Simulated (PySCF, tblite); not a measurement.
# C5H8FGa: geometry, infrared bands and NMR shifts

What infrared bands and NMR shifts should C5H8FGa (`C=[CH][GaH][CH2]C(=C)F`) show?

Programs: tblite 0.8.0 and PySCF 2.14.0, with density-fitted response routines of our own. Each step states its level of theory. These are calculated values for one molecule in the gas phase, unless marked as measured. Atoms are numbered from 0 throughout.

## Step 1: Starting geometry

15 atoms, charge 0, multiplicity 1; geometry from: force field or distance geometry start.

Bonds of the start (Å): C0–C1 1.34, C1–Ga2 2.17, Ga2–C3 2.04, C3–C4 1.47, C4–C5 1.34, C4–F6 1.37, C0–H7 1.09, C0–H8 1.10, C1–H9 1.07, Ga2–H10 1.49, C3–H11 1.10, C3–H12 1.13, C5–H13 1.08, C5–H14 1.07.

## Step 2: Optimising the geometry with GFN2-xTB

What the job is given:

```
{"job": {"kind": "relax", "xc": "GFN2-xTB", "basis": "xTB"}, "charge": 0, "multiplicity": 1}
C      3.134600     0.106900     0.294600
C      2.541500    -0.720100    -0.575300
Ga     0.551900    -0.095700    -1.166800
C     -0.961800    -0.631900     0.086900
C     -1.901200     0.504200     0.089200
C     -3.162600     0.339200    -0.317700
F     -1.441400     1.732100     0.481500
H      4.136800    -0.167300     0.626800
H      2.642100     1.015500     0.658100
H      2.995900    -1.624400    -0.933700
H      0.620800     1.385500    -1.057000
H     -1.354700    -1.571000    -0.333000
H     -0.444400    -0.781900     1.081700
H     -3.882100     1.150400    -0.345500
H     -3.479900    -0.633600    -0.623000
```

Started as:

```sh
OMP_NUM_THREADS=1 python probes_run.py task.json out
```

One launch serves the whole session: the jobs run in the order shown.

The log of the run:

```text
step      E/eV     max force
  0    -559.77637    2.039
  1    -559.95828    1.732
  2    -560.18509    1.309
  3    -560.29069    1.381
  4    -560.38973    1.296
  5    -560.47193    1.000
  6    -560.55215    0.862
  7    -560.59114    0.540
  8    -560.61150    0.331
  9    -560.62668    0.457
 10    -560.64546    0.469
 11    -560.66225    0.343
 12    -560.67641    0.327
 13    -560.68903    0.375
 14    -560.70374    0.445
 15    -560.71906    0.410
 16    -560.73050    0.261
 17    -560.73888    0.301
 18    -560.74691    0.236
 19    -560.75476    0.260
 20    -560.76215    0.237
 21    -560.76891    0.212
 22    -560.77603    0.242
 23    -560.78544    0.342
 24    -560.79724    0.328
 25    -560.80825    0.215
 26    -560.81799    0.211
 27    -560.82866    0.263
 28    -560.83967    0.243
 29    -560.85023    0.271
 30    -560.85832    0.242
 31    -560.86304    0.208
 32    -560.86680    0.195
 33    -560.87048    0.158
 34    -560.87657    0.213
 35    -560.88146    0.227
 36    -560.88877    0.252
 37    -560.89509    0.188
 38    -560.90052    0.159
 39    -560.90424    0.138
 40    -560.90728    0.141
 41    -560.90967    0.119
 42    -560.91131    0.112
 43    -560.91247    0.106
 44    -560.91337    0.082
 45    -560.91412    0.097
 46    -560.91484    0.085
 47    -560.91573    0.072
 48    -560.91679    0.084
 49    -560.91810    0.135
 50    -560.91976    0.165
 51    -560.92154    0.142
 52    -560.92313    0.116
 53    -560.92445    0.083
 54    -560.92584    0.125
 55    -560.92797    0.168
 56    -560.93147    0.191
 57    -560.93586    0.180
 58    -560.94010    0.181
 59    -560.94482    0.213
 60    -560.94962    0.246
 61    -560.95537    0.237
 62    -560.96338    0.239
 63    -560.96875    0.364
 64    -560.97986    0.274
 65    -560.98833    0.232
 66    -560.99697    0.241
 67    -561.00269    0.262
 68    -561.00790    0.196
 69    -561.01100    0.202
 70    -561.01327    0.170
 71    -561.01564    0.118
 72    -561.01880    0.106
 73    -561.02017    0.147
 74    -561.02152    0.162
 75    -561.02316    0.125
 76    -561.02534    0.107
 77    -561.02725    0.096
 78    -561.02910    0.109
 79    -561.03137    0.144
 80    -561.03326    0.102
 81    -561.03484    0.094
 82    -561.03590    0.116
 83    -561.03781    0.097
 84    -561.04036    0.094
 85    -561.04216    0.129
 86    -561.04150    0.293
 87    -561.04383    0.092
 88    -561.04435    0.057
 89    -561.04577    0.065
 90    -561.04654    0.071
 91    -561.04833    0.087
 92    -561.04978    0.107
 93    -561.05199    0.112
 94    -561.05429    0.118
 95    -561.05635    0.102
 96    -561.05749    0.083
 97    -561.05802    0.067
 98    -561.05856    0.067
 99    -561.05917    0.066
100    -561.05991    0.078
101    -561.06076    0.061
102    -561.06168    0.061
103    -561.06253    0.062
104    -561.06345    0.070
105    -561.06430    0.062
106    -561.06495    0.047
107    -561.06540    0.052
108    -561.06580    0.049
109    -561.06618    0.036
110    -561.06640    0.030
111    -561.06653    0.032
112    -561.06665    0.033
113    -561.06685    0.036
114    -561.06722    0.047
115    -561.06781    0.061
116    -561.06856    0.077
117    -561.06937    0.072
118    -561.07015    0.073
119    -561.07091    0.074
120    -561.07172    0.093
121    -561.07246    0.049
122    -561.07297    0.111
123    -561.07333    0.034
124    -561.07358    0.041
125    -561.07371    0.042
126    -561.07387    0.047
127    -561.07408    0.035
128    -561.07445    0.046
129    -561.07508    0.059
130    -561.07603    0.075
131    -561.07711    0.070
132    -561.07788    0.060
133    -561.07819    0.042
134    -561.07840    0.087
135    -561.07858    0.040
136    -561.07874    0.026
137    -561.07883    0.016
138    -561.07888    0.018
139    -561.07891    0.010
140    -561.07892    0.007
```

The steps of the relaxation: (not every step is listed)

| step | energy from step 0 (eV) | largest force (eV/Å) |
| --- | --- | --- |
| 0 | 0.0000 | 2.0395 |
| 1 | -0.1819 | 1.7324 |
| 2 | -0.4087 | 1.3091 |
| 3 | -0.5143 | 1.3814 |
| 4 | -0.6134 | 1.2961 |
| 5 | -0.6956 | 0.9995 |
| 6 | -0.7758 | 0.8621 |
| 7 | -0.8148 | 0.5401 |
| 8 | -0.8351 | 0.3308 |
| 20 | -0.9858 | 0.2370 |
| 32 | -1.0904 | 0.1947 |
| 44 | -1.1370 | 0.0822 |
| 56 | -1.1551 | 0.1914 |
| 68 | -1.2315 | 0.1959 |
| 80 | -1.2569 | 0.1015 |
| 92 | -1.2734 | 0.1075 |
| 104 | -1.2871 | 0.0697 |
| 116 | -1.2922 | 0.0767 |
| 128 | -1.2981 | 0.0460 |
| 135 | -1.3022 | 0.0400 |
| 136 | -1.3024 | 0.0264 |
| 137 | -1.3025 | 0.0157 |
| 138 | -1.3025 | 0.0181 |
| 139 | -1.3025 | 0.0104 |
| 140 | -1.3025 | 0.0072 |

Close pairs (by a distance rule), those that changed most:

| bond | before (Å) | after (Å) | change (Å) |
| --- | --- | --- | --- |
| C1–Ga2 | 2.168 | 2.014 | -0.154 |
| Ga2–H10 | 1.487 | 1.578 | +0.091 |
| C4–F6 | 1.369 | 1.417 | +0.048 |
| Ga2–C3 | 2.037 | 2.076 | +0.039 |
| C3–H12 | 1.131 | 1.100 | -0.031 |
| C4–C5 | 1.336 | 1.317 | -0.018 |
| C1–H9 | 1.074 | 1.089 | +0.016 |
| C3–H11 | 1.101 | 1.089 | -0.012 |

The end geometry stands in the next job.

## Step 3: Harmonic vibrations with GFN2-xTB

What the job is given:

```
{"job": {"kind": "ir", "xc": "GFN2-xTB", "basis": "xTB"}, "charge": 0, "multiplicity": 1}
C      3.402402     0.368447    -0.010589
C      2.362877    -0.412908     0.261990
Ga     0.603009     0.026047    -0.613498
C     -1.147940    -1.070721    -0.411993
C     -1.899432     0.091332     0.082749
C     -3.120221     0.542876    -0.118842
F     -1.021557     0.893626     0.852952
H      4.388938     0.219865     0.410710
H      3.300245     1.210242    -0.687867
H      2.495859    -1.251073     0.944917
H      0.576346     1.304210    -1.538852
H     -1.688703    -1.579810    -1.208769
H     -0.984113    -1.785775     0.407505
H     -3.449311     1.480329     0.292182
H     -3.822811    -0.028697    -0.695819
```

The log of the run:

```text
mode    cm-1     km/mol
  1      41.3      0.82
  2      48.8      0.34
  3      73.1      0.40
  4      96.9      3.43
  5     158.3     14.33
  6     206.4      6.89
  7     305.3     12.47
  8     385.7      1.21
  9     416.2     27.11
 10     419.8     46.40
 11     427.5     57.25
 12     480.1    116.45
 13     536.5     78.96
 14     599.0      3.85
 15     624.2    226.04
 16     697.7     11.98
 17     756.2    104.68
 18     848.7     46.35
 19     914.1     10.49
 20     915.3      9.14
 21     961.6     13.28
 22    1027.7     13.83
 23    1043.3     23.92
 24    1062.5     75.44
 25    1134.2     47.06
 26    1218.3     32.82
 27    1367.1      4.53
 28    1390.9      8.37
 29    1415.1      5.93
 30    1567.1    422.84
 31    1626.3     36.03
 32    1723.6    195.36
 33    2858.7     30.67
 34    2949.0     56.03
 35    2993.7     23.67
 36    3002.1     20.27
 37    3035.6     81.30
 38    3125.1      0.15
 39    3164.9     10.06
```

Which atoms move in the most intense modes:

| cm⁻¹ | km/mol | atoms |
| --- | --- | --- |
| 480 | 116.5 | C1 31 %, Ga2 23 %, H10 20 % |
| 536 | 79.0 | H10 27 %, C1 20 %, C4 15 %, H12 13 % |
| 624 | 226.0 | H11 30 %, C3 23 %, H12 20 %, H10 17 % |
| 756 | 104.7 | F6 49 %, C4 21 %, C5 11 % |
| 1062 | 75.4 | H12 46 %, C3 26 %, H11 19 % |
| 1567 | 422.8 | H10 86 % |
| 1724 | 195.4 | C4 56 %, C5 38 % |
| 3036 | 81.3 | H7 86 % |

## Step 4: Nuclear shieldings: PBE0/pcSseg-1

Same as in step 3 but for these lines:

```diff
@@ -1,2 +1,2 @@
-{"job": {"kind": "ir", "xc": "GFN2-xTB", "basis": "xTB"}, "charge": 0, "multiplicity": 1}
+{"job": {"kind": "nmr", "xc": "PBE0", "basis": "pcSseg-1"}, "charge": 0, "multiplicity": 1}
 C      3.402402     0.368447    -0.010589
```

With the program's defaults for keys left out, this is: GIAO PBE0/pcSseg-1 NMR shielding, non-relativistic, gas phase.

The log of the run:

```text
coarse grid: 58392 points
cycle   1  E = -2219.0218474715  dE =  8.622e-02  |g| = 1.091e+00  |ddm| = 3.582e+00
cycle   2  E = -2218.9279981507  dE =  9.385e-02  |g| = 1.331e+00  |ddm| = 1.291e+00
cycle   3  E = -2219.1503693216  dE = -2.224e-01  |g| = 1.233e-01  |ddm| = 8.452e-01
cycle   4  E = -2219.1525783973  dE = -2.209e-03  |g| = 7.168e-02  |ddm| = 1.438e-01
cycle   5  E = -2219.1537361140  dE = -1.158e-03  |g| = 9.922e-03  |ddm| = 5.584e-02
cycle   6  E = -2219.1537545343  dE = -1.842e-05  |g| = 3.478e-03  |ddm| = 9.878e-03
cycle   7  E = -2219.1537572997  dE = -2.765e-06  |g| = 1.260e-03  |ddm| = 3.675e-03
final grid: 123912 points
cycle   8  E = -2219.1537275703  dE =  4.657e-07  |g| = 2.167e-03  |ddm| = 3.309e-03
cycle   9  E = -2219.1537259042  dE =  1.666e-06  |g| = 3.663e-03  |ddm| = 4.271e-03
cycle  10  E = -2219.1537284376  dE = -2.533e-06  |g| = 1.501e-04  |ddm| = 2.647e-03
cycle  11  E = -2219.1537284429  dE = -5.270e-09  |g| = 3.026e-05  |ddm| = 1.309e-04
cycle  12  E = -2219.1537284431  dE = -2.169e-10  |g| = 5.969e-06  |ddm| = 3.056e-05
converged SCF energy = -2219.1537284431

GIAO shielding tensors (ppm)
atom      isotropic    diamagn.    paramagn.     s11        s22        s33       span
  0 C       37.649     253.663    -216.014    -88.694     42.365    159.276    247.970
  1 C       32.055     260.490    -228.435    -85.560     10.243    171.482    257.042
  2 Ga    1310.632    2638.165   -1327.532   1284.783   1303.926   1343.188     58.404
  3 C      159.313     253.930     -94.617    132.511    157.036    188.392     55.881
  4 C        2.662     255.159    -252.497    -99.740     42.111     65.617    165.358
  5 C       94.783     254.706    -159.923     -1.353    127.373    158.328    159.681
  6 F      246.629     480.175    -233.546    168.288    239.282    332.316    164.028
  7 H       24.675      27.487      -2.812     21.800     24.122     28.102      6.302
  8 H       25.152      31.324      -6.172     21.288     23.860     30.309      9.021
  9 H       24.490      31.728      -7.238     21.412     24.243     27.814      6.402
 10 H       25.784      29.590      -3.806     20.465     21.922     34.966     14.501
 11 H       29.433      31.458      -2.025     25.518     27.626     35.155      9.637
 12 H       28.923      31.106      -2.184     25.303     27.104     34.362      9.059
 13 H       26.848      29.881      -3.033     23.481     25.066     31.998      8.518
 14 H       27.182      29.511      -2.329     24.794     25.749     31.004      6.210
```

It took 30 s on 1 thread of Arm Neoverse V1, shared host; peak memory 0.87 GiB.

The references, computed at this level on geometries of the same kind, shield at (ppm): ¹H TMS 31.72, ¹³C TMS 186.9, ¹⁹F CFCl3 170.9. Their shielding less the atom's gives the shift. The references are single molecules in the gas phase, so shifts against H2O, NH3, PH3, H3PO4 or CFCl3 are not on the usual liquid scales and can be off by tens of ppm. Atoms listed in one row are averaged.

| atoms | environment | σ (ppm) | δ (ppm) |
| --- | --- | --- | --- |
| C4 | fully substituted alkene carbon | 2.7 | 184.3 |
| C1 | alkene CH | 32.1 | 154.9 |
| C0 | terminal =CH2 carbon | 37.6 | 149.3 |
| C5 | terminal =CH2 carbon | 94.8 | 92.1 |
| C3 | allylic sp3 CH2 bonded to Ga | 159.3 | 27.6 |
| H9 | hydrogen on an alkene CH | 24.49 | 7.23 |
| H7 | hydrogen on a terminal =CH2 carbon | 24.67 | 7.04 |
| H8 | hydrogen on a terminal =CH2 carbon | 25.15 | 6.56 |
| H10 | hydrogen on a Ga bonded to 2 C | 25.78 | 5.93 |
| H13 | hydrogen on a terminal =CH2 carbon | 26.85 | 4.87 |
| H14 | hydrogen on a terminal =CH2 carbon | 27.18 | 4.53 |
| H11, H12 | hydrogen on an allylic sp3 CH2 bonded to Ga | 29.18 | 2.54 |
| Ga2 | Ga bonded to 2 C, H | 1311 | – |
| F6 | vinylic fluorine | 246.6 | -75.7 |

Charges from the same density, by scheme (e):

| atoms | Mulliken | IAO | Hirshfeld | ESP fit |
| --- | --- | --- | --- | --- |
| C0 | -0.14 | -0.26 | -0.09 | -0.31 |
| C1 | -0.56 | -0.41 | -0.17 | -0.36 |
| Ga2 | 0.82 | 0.65 | 0.41 | 0.70 |
| C3 | -0.52 | -0.56 | -0.20 | -0.74 |
| C4 | 0.10 | 0.29 | 0.08 | 0.48 |
| C5 | -0.17 | -0.39 | -0.14 | -0.74 |
| F6 | -0.33 | -0.28 | -0.06 | -0.19 |

Mayer bond orders: C0–C1 1.94, C1–Ga2 0.79, Ga2–C3 0.74, C3–C4 1.01, C4–C5 1.96, C4–F6 0.78.

## Step 5: Summary of results

| quantity | value |
| --- | --- |
| strongest single infrared mode (GFN2-xTB) | 1567 cm⁻¹, 423 km/mol |
| zero-point energy (GFN2-xTB) | 65.2 kcal/mol |
| ¹³C shifts against TMS (PBE0/pcSseg-1) | 184.3, 154.9, 149.3, 92.1, 27.6 ppm |
| ¹H shifts against TMS (PBE0/pcSseg-1, means over atoms taken as alike) | 7.23, 7.04, 6.56, 5.93, 4.87, 4.53, 2.54 ppm |
| ¹⁹F shifts against CFCl3 (PBE0/pcSseg-1) | -75.7 ppm |
| shieldings of Ga (PBE0/pcSseg-1) | Ga2 1310.6 ppm |

In words: Over 140 steps the energy fell by 1.303 eV; of the close pairs, C1–Ga2 changed most, 2.168 to 2.014 Å. All 39 modes are real, so the xTB geometry is a minimum. The strongest single mode, at 1567 cm⁻¹, moves mainly H10. Unscaled tight-binding wavenumbers are off by several per cent, some by more. Its intensities can rank the bands wrongly. The most deshielded hydrogen is H9 (hydrogen on an alkene CH), at 7.23 ppm: attached to an sp2 carbon and in the plane of the double bond. Spin-orbit coupling is left out, which matters for shieldings and couplings at and beside the heavy atoms.
